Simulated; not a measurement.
# HoAs: the cost of one run

Method: DFT PBE, scalar-relativistic, plane waves, PAW; 4f electrons in the core of a trivalent norm-conserving potential.

## (1) Starting point

Symmetry: P4/mmm, No. 123, tetragonal system. The conventional cell has a = 3.659 Å, b = 3.659 Å, c = 4.330 Å, α = 90.00°, β = 90.00°, γ = 90.00°. Ho (site symmetry 4/mmm) is surrounded by 2 As at 2.16 Å. As (site symmetry 4/mmm) has 2 Ho at 2.16 Å in its first shell of neighbours.

Coordinates:

```
CELL_PARAMETERS angstrom
3.65866 0.00000 0.00000
0.00000 3.65866 0.00000
0.00000 0.00000 4.32987
ATOMIC_POSITIONS crystal
Ho 0.50000 0.50000 0.50000
As 0.50000 0.50000 0.00000
```

A structure generator made this guess: random cell by space group and Wyckoff sites (P4/mmm, No. 123). The dimensions are guesses.

## (2) A first look at the guess

Contents of input.yaml:

```yaml
crystal:
  lattice:
    - [3.65865667, 0.0, 0.0]
    - [0.0, 3.65865667, 0.0]
    - [0.0, 0.0, 4.32987393]
  atoms:
    - { symbol: Ho, position: [0.5, 0.5, 0.5] }
    - { symbol: As, position: [0.5, 0.5, 0.0] }
basis:
  ecutwfc: 690
kpoints:
  mp_grid: { grid: [6, 6, 4] }
hamiltonian:
  xc: pbe
  pseudopotentials:
    kind: paw
    paw: { Ho: "pseudopotentials/pbe/nc/lanthanide_3plus/Ho.nc.paw" }
scf:
  occupations: { method: gaussian, width: 0.1 }
  lower_state_search: "off"
output:
  forces: true
  stress: true
  eigenvalues: true
```

Run with:

```console
> dft run input.yaml --threads 1 --pin off --max-ram 2560MiB --backend cpu --events-out ev --progress --plain --runs-dir out
```

**Question.** How long does this run take on 1 thread of Arm Neoverse V1, shared host, and how much memory does it need?

About 4.1 s, with a peak of 0.33 GiB.
